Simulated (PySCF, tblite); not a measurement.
**C₅H₁₀OSe: geometry, infrared bands and NMR shifts**

Wanted: the infrared bands and NMR shifts of C₅H₁₀OSe (`COC1([Se]C)CC1`), by calculation.

The runs use tblite 0.8.0 and PySCF 2.14.0, with density-fitted response routines of our own; the level of theory stands in each step. All values are computed, except where a source is named. Atoms are numbered from 0 throughout.

## Step 1: Starting geometry

17 atoms, charge 0, multiplicity 1; geometry from: force field or distance geometry start.

Bonds of the start (Å): C0–O1 1.39, O1–C2 1.39, C2–Se3 1.92, Se3–C4 1.93, C2–C5 1.50, C5–C6 1.51, C6–C2 1.52, C0–H7 1.11, C0–H8 1.10, C0–H9 1.12, C4–H10 1.11, C4–H11 1.12, C4–H12 1.11, C5–H13 1.12, C5–H14 1.11, C6–H15 1.10, C6–H16 1.11.

## Step 2: Geometry optimisation with GFN2-xTB

What the job is given:

```
{"job": {"kind": "relax", "xc": "GFN2-xTB", "basis": "xTB"}, "charge": 0, "multiplicity": 1}
C     -2.139600    -1.294500     0.427300
O     -1.400100    -0.425400    -0.360800
C     -0.358000     0.187800     0.325900
Se     0.997000    -0.915000     1.120900
C      2.573100    -0.753500     0.022900
C     -0.539400     1.527200     0.967200
C      0.117800     1.446000    -0.385200
H     -2.616200    -0.766200     1.283300
H     -1.600100    -2.179400     0.799100
H     -2.975100    -1.674600    -0.210800
H      3.399200    -1.341700     0.477500
H      2.871300     0.311500    -0.130100
H      2.309300    -1.189500    -0.964600
H      0.180800     1.751800     1.789300
H     -1.559600     1.932400     1.102400
H     -0.494700     1.889400    -1.186300
H      1.227300     1.505900    -0.438600
```

Launch:

```console
$ OMP_NUM_THREADS=1 python probes_run.py task.json out
```

One launch serves the whole session: the jobs run in the order shown.

**Question.** This job is followed by: GFN2-xTB harmonic vibrations, gas phase; GIAO PBE0/pcSseg-1 NMR shielding, non-relativistic, gas phase. What will the session give for the following? strongest single infrared mode (GFN2-xTB); zero-point energy (GFN2-xTB); 13C shifts against TMS (PBE0/pcSseg-1, means over atoms taken as alike); 1H shifts against TMS (PBE0/pcSseg-1, means over atoms taken as alike); 17O shifts against H2O (PBE0/pcSseg-1); 77Se shifts against Me2Se (PBE0/pcSseg-1); surface potential, least and greatest.

**Answer**, as computed:

```
                                                               quantity                       value
                              strongest single infrared mode (GFN2-xTB)        1132 cm⁻¹, 87 km/mol
                                           zero-point energy (GFN2-xTB)               86.1 kcal/mol
13C shifts against TMS (PBE0/pcSseg-1, means over atoms taken as alike)  79.6, 56.0, 16.7, 12.1 ppm
 1H shifts against TMS (PBE0/pcSseg-1, means over atoms taken as alike)  3.48, 2.16, 1.18, 0.95 ppm
                                 17O shifts against H2O (PBE0/pcSseg-1)                    50.7 ppm
                              77Se shifts against Me2Se (PBE0/pcSseg-1)                     222 ppm
                                  surface potential, least and greatest          -1.19 V and 0.79 V
```

Relaxing lowered the energy by 0.527 eV in 128 steps; the close pair that moved most is C2–Se3, from 1.919 to 1.980 Å. All 45 modes are real, so the xTB geometry is a minimum. The strongest single mode, at 1132 cm⁻¹, has its largest shares on C2, H9, O1 and C0 (the list is cut at 4 atoms). Unscaled tight-binding wavenumbers are off by several per cent, some by more. Its intensities can rank the bands wrongly. H7, H8, H9 (mean) (hydrogen on a methyl carbon bonded to O) lies farthest downfield among hydrogen, at 3.48 ppm; its carbon carries O, hence the downfield position. At PBE0/pcSseg-1: The widest tensor belongs to Se3: span 1095 ppm, with a paramagnetic part of -1463 ppm. Spin-orbit coupling is left out, which matters for shieldings and couplings at and beside the heavy atoms.

Wall-clock, with 17 atoms in the input: PBE0/pcSseg-1 NMR shielding in PySCF, 34 s, on one thread of Arm Neoverse V2. The hosts were shared with other jobs, which can slow a run.
